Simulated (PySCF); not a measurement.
# C6H5O3S radical: open-shell or spin-flip excitations

Aim: compute the open-shell or spin-flip excitations of C6H5O3S radical (`O=S(=O)(O)c1c[c]ccc1`).

Computed with PySCF 2.14.0 and routines of our own; the level stands in each step. Atoms count from 0.

### 1 The starting structure

15 atoms, charge 0, multiplicity 2; geometry from: GFN2-xTB.

### 2 Open-shell or spin-flip excitations: unrestricted TDA CAM-B3LYP/def2-SVP

What the job is given:

```
{"job": {"kind": "uabs", "xc": "CAM-B3LYP", "basis": "def2-SVP", "nstates": 10, "tda": true}, "charge": 0, "multiplicity": 2}
O     -2.454794     1.251090     0.650169
S     -2.001731    -0.095100     0.462152
O     -2.408932    -1.109839     1.374026
O     -2.466701    -0.530481    -1.027782
C     -0.236437    -0.134855     0.252087
C      0.416041    -1.349007     0.409142
C      1.762893    -1.325200     0.197276
C      2.486957    -0.220412    -0.147721
C      1.802203     0.986434    -0.296242
C      0.431940     1.019602    -0.094299
H     -2.952476     0.188222    -1.435265
H     -0.148408    -2.222927     0.688896
H      3.554390    -0.265349    -0.300045
H      2.342726     1.881449    -0.566116
H     -0.132086     1.934362    -0.188190
```

With the program's defaults for keys left out, this is: unrestricted TDA CAM-B3LYP/def2-SVP, vertical, gas phase, core orbitals frozen in the response.

Command:

```console
$ OMP_NUM_THREADS=1 python excited_run.py task.json out
```

One launch serves the whole session: the jobs run in the order shown.

The log of the run:

```text
coarse grid: 14504 points
cycle   1  E = -854.2283072941  dE =  2.960e+00  |g| = 8.998e-01  |ddm| = 3.716e+00
cycle   2  E = -853.9154423527  dE =  3.129e-01  |g| = 1.319e+00  |ddm| = 2.153e+00
cycle   3  E = -854.5401898131  dE = -6.247e-01  |g| = 1.296e-01  |ddm| = 1.328e+00
cycle   4  E = -854.5463788016  dE = -6.189e-03  |g| = 6.085e-02  |ddm| = 1.773e-01
cycle   5  E = -854.5480928077  dE = -1.714e-03  |g| = 1.032e-02  |ddm| = 7.019e-02
cycle   6  E = -854.5481921406  dE = -9.933e-05  |g| = 5.251e-03  |ddm| = 2.112e-02
cycle   7  E = -854.5482287114  dE = -3.657e-05  |g| = 3.021e-03  |ddm| = 9.641e-03
cycle   8  E = -854.5482467398  dE = -1.803e-05  |g| = 1.924e-03  |ddm| = 6.937e-03
cycle   9  E = -854.5482569516  dE = -1.021e-05  |g| = 1.272e-03  |ddm| = 5.232e-03
cycle  10  E = -854.5482645938  dE = -7.642e-06  |g| = 7.872e-04  |ddm| = 5.794e-03
final grid: 139480 points
cycle  11  E = -854.6856023516  dE = -3.242e-05  |g| = 2.281e-03  |ddm| = 1.919e-02
cycle  12  E = -854.6856032257  dE = -8.740e-07  |g| = 2.406e-03  |ddm| = 5.361e-03
cycle  13  E = -854.6856060365  dE = -2.811e-06  |g| = 5.340e-04  |ddm| = 2.627e-03
cycle  14  E = -854.6856063691  dE = -3.325e-07  |g| = 3.353e-04  |ddm| = 8.446e-04
cycle  15  E = -854.6856067209  dE = -3.518e-07  |g| = 2.126e-04  |ddm| = 9.888e-04
cycle  16  E = -854.6856069500  dE = -2.290e-07  |g| = 1.617e-04  |ddm| = 9.634e-04
cycle  17  E = -854.6856070849  dE = -1.349e-07  |g| = 5.699e-05  |ddm| = 1.109e-03
cycle  18  E = -854.6856070964  dE = -1.155e-08  |g| = 2.690e-05  |ddm| = 3.151e-04
cycle  19  E = -854.6856070978  dE = -1.352e-09  |g| = 1.569e-05  |ddm| = 9.776e-05
cycle  20  E = -854.6856070980  dE = -2.269e-10  |g| = 6.141e-06  |ddm| = 3.214e-05
converged SCF energy = -854.6856070980

Static polarisability (au): isotropic 78.432, principal 46.954 83.983 104.359

<S^2> of the reference = 0.7593 (exact 0.7500)

Excitations
state   eV       nm        f      <S^2>   main configurations
  1   3.2962    376.1   0.00109   0.764   Hb->Lb 0.91
  2   4.1068    301.9   0.00002   0.809   H-1b->Lb 0.95
  3   4.1943    295.6   0.00001   2.724   H-1b->L+1b 0.34, H-1a->La 0.23, Hb->L+2b 0.12, H-2a->La 0.09
  4   4.6917    264.3   0.00070   2.714   Hb->L+1b 0.55, H-2a->La 0.28, H-1a->La 0.09
  5   4.8315    256.6   0.00057   0.853   Ha->La 0.96
  6   5.0076    247.6   0.00003   2.718   Hb->L+2b 0.34, H-2a->L+1a 0.21, H-1a->L+1a 0.15, H-1a->La 0.15
  7   5.1910    238.8   0.00558   0.807   Ha->L+1a 0.93
  8   5.5693    222.6   0.00090   2.401   H-1a->L+1a 0.37, H-2a->L+1a 0.28, H-1b->L+2b 0.15, H-2a->La 0.08
  9   5.7091    217.2   0.01630   1.153   H-1b->L+2b 0.45, Hb->L+1b 0.24, H-2a->La 0.19
 10   6.3376    195.6   0.00191   0.793   H-3b->Lb 0.52, H-7b->Lb 0.17
```

Run time: 59 s. Hardware: 1 thread of Arm Neoverse V2, shared host; peak memory 0.73 GiB.

Key values:

| quantity | value |
| --- | --- |
| ⟨S²⟩ | 0.759 |

Löwdin spin populations:

O0 0.01; S1 0.01; O2 0.00; O3 0.00; C4 0.05; C5 -0.01; C6 0.90; C7 -0.01; C8 0.06; C9 -0.04; H10 0.00; H11 0.02; H12 0.02; H13 0.01; H14 0.00

### 3 Open-shell or spin-flip excitations: unrestricted TDDFT TPSSh/def2-SVP in dimethylsulfoxide

The job, as its differences from that of step 2:

```diff
@@ -1,2 +1,2 @@
-{"job": {"kind": "uabs", "xc": "CAM-B3LYP", "basis": "def2-SVP", "nstates": 10, "tda": true}, "charge": 0, "multiplicity": 2}
+{"job": {"kind": "uabs", "xc": "TPSSh", "basis": "def2-SVP", "nstates": 15, "tda": false, "solvent": "dimethylsulfoxide", "scf": {"guess": "vsap", "damp": 0.3, "fallback": true}}, "charge": 0, "multiplicity": 2}
 O     -2.454794     1.251090     0.650169
```

Method: unrestricted TDDFT TPSSh/def2-SVP, vertical, IEF-PCM dimethylsulfoxide (non-equilibrium linear response), core orbitals frozen in the response.

The log of the run:

```text
damping 0.30 in the first 6 cycles
final grid: 139480 points
cycle   1  E = -850.2420307618  dE =  2.858e+00  |g| = 2.815e+00  |ddm| = 6.385e+00
cycle   2  E = -845.9034284315  dE =  4.339e+00  |g| = 3.526e+00  |ddm| = 7.850e+00
cycle   3  E = -826.4284349068  dE =  1.947e+01  |g| = 5.708e+00  |ddm| = 2.242e+01
cycle   4  E = -801.1604984096  dE =  2.527e+01  |g| = 7.509e+00  |ddm| = 2.530e+01
cycle   5  E = -729.8554786498  dE =  7.131e+01  |g| = 9.548e+00  |ddm| = 3.094e+01
cycle   6  E = -720.7877644265  dE =  9.068e+00  |g| = 9.166e+00  |ddm| = 3.401e+01
cycle   7  E = -462.0670678237  dE =  2.587e+02  |g| = 1.431e+01  |ddm| = 3.848e+01
cycle   8  E = -787.8095737487  dE = -3.257e+02  |g| = 6.506e+00  |ddm| = 7.238e+01
cycle   9  E = -827.2000058696  dE = -3.939e+01  |g| = 5.974e+00  |ddm| = 7.320e+01
cycle  10  E = -842.3132016916  dE = -1.511e+01  |g| = 4.177e+00  |ddm| = 9.428e+00
cycle  11  E = -848.4620203466  dE = -6.149e+00  |g| = 3.034e+00  |ddm| = 5.995e+00
cycle  12  E = -854.3617076183  dE = -5.900e+00  |g| = 9.778e-01  |ddm| = 4.970e+00
cycle  13  E = -854.5097269951  dE = -1.480e-01  |g| = 8.759e-01  |ddm| = 1.770e+00
cycle  14  E = -854.8659017684  dE = -3.562e-01  |g| = 3.859e-01  |ddm| = 1.030e+00
cycle  15  E = -854.9135804910  dE = -4.768e-02  |g| = 2.069e-01  |ddm| = 4.174e-01
cycle  16  E = -854.9286648390  dE = -1.508e-02  |g| = 1.367e-01  |ddm| = 2.415e-01
cycle  17  E = -854.9369382739  dE = -8.273e-03  |g| = 4.273e-02  |ddm| = 1.892e-01
cycle  18  E = -854.9374426440  dE = -5.044e-04  |g| = 2.615e-02  |ddm| = 6.865e-02
cycle  19  E = -854.9377550938  dE = -3.124e-04  |g| = 4.414e-03  |ddm| = 2.748e-02
cycle  20  E = -854.9377638384  dE = -8.745e-06  |g| = 1.641e-03  |ddm| = 6.354e-03
cycle  21  E = -854.9377652700  dE = -1.432e-06  |g| = 7.438e-04  |ddm| = 2.259e-03
cycle  22  E = -854.9377657037  dE = -4.338e-07  |g| = 3.342e-04  |ddm| = 1.174e-03
cycle  23  E = -854.9377658429  dE = -1.391e-07  |g| = 2.618e-04  |ddm| = 7.456e-04
cycle  24  E = -854.9377659240  dE = -8.110e-08  |g| = 1.167e-04  |ddm| = 5.517e-04
cycle  25  E = -854.9377659591  dE = -3.514e-08  |g| = 6.719e-05  |ddm| = 4.863e-04
cycle  26  E = -854.9377659649  dE = -5.823e-09  |g| = 3.837e-05  |ddm| = 1.748e-04
cycle  27  E = -854.9377659671  dE = -2.130e-09  |g| = 1.737e-05  |ddm| = 1.344e-04
cycle  28  E = -854.9377659672  dE = -1.703e-10  |g| = 1.076e-05  |ddm| = 3.469e-05
converged SCF energy = -854.9377659672

Static polarisability (au): isotropic 108.273, principal 61.375 120.292 143.151

<S^2> of the reference = 0.7597 (exact 0.7500)

Excitations
state   eV       nm        f      <S^2>   main configurations
  1   3.2818    377.8   0.00099   0.765   Hb->Lb 0.94
  2   3.8038    325.9   0.00006   2.667   H-1b->L+1b 0.31, H-1a->La 0.19, Hb->L+2b 0.13, H-2a->La 0.11
  3   3.8541    321.7   0.00007   0.870   H-1b->Lb 0.94
  4   4.4242    280.2   0.00056   0.854   Ha->La 0.98
  5   4.4996    275.5   0.00106   2.696   Hb->L+1b 0.56, H-2a->La 0.25, H-1a->La 0.12
  6   4.8219    257.1   0.00010   2.705   Hb->L+2b 0.31, H-2a->L+1a 0.17, H-1a->L+1a 0.16, H-1a->La 0.16
  7   4.8945    253.3   0.00407   0.812   Ha->L+1a 0.96
  8   4.9669    249.6   0.00121   0.785   H-2b->Lb 0.99
  9   5.3031    233.8   0.00607   0.788   H-3b->Lb 0.91
 10   5.3788    230.5   0.00255   2.261   H-1a->L+1a 0.33, H-2a->L+1a 0.32, H-1b->L+2b 0.11, H-2a->La 0.10
 11   5.4835    226.1   0.02606   1.300   H-1b->L+2b 0.42, Hb->L+1b 0.26, H-2a->La 0.20
 12   5.5828    222.1   0.00016   0.783   H-4b->Lb 0.94
 13   5.8564    211.7   0.00071   0.804   H-5b->Lb 0.94
 14   5.9446    208.6   0.00040   2.713   H-2b->L+1b 0.55, H-3a->La 0.40
 15   5.9753    207.5   0.17069   0.767   H-1b->L+1b 0.39, H-1a->La 0.23, H-2a->La 0.19
```

Run time: 3.3 min. Hardware: 1 thread of Arm Neoverse V2, shared host; peak memory 0.92 GiB.

Key values:

| quantity | value |
| --- | --- |
| ⟨S²⟩ | 0.760 |

### 4 Results

| quantity | value |
| --- | --- |
| lowest and brightest state of nearly pure spin, of 10 (step 2, unrestricted TDA CAM-B3LYP/def2-SVP) | 3.30 eV; 5.19 eV, f = 0.006 |
| lowest and brightest state of nearly pure spin, of 15 (step 3, unrestricted TDDFT TPSSh/def2-SVP in dimethylsulfoxide) | 3.28 eV; 5.98 eV, f = 0.171 |

States whose ⟨S²⟩ lies well above the reference's are mixtures of spin states, an artefact of the unrestricted response, and are left out of the summary. The lowest state of nearly pure spin runs from 3.28 to 3.30 eV over the runs.
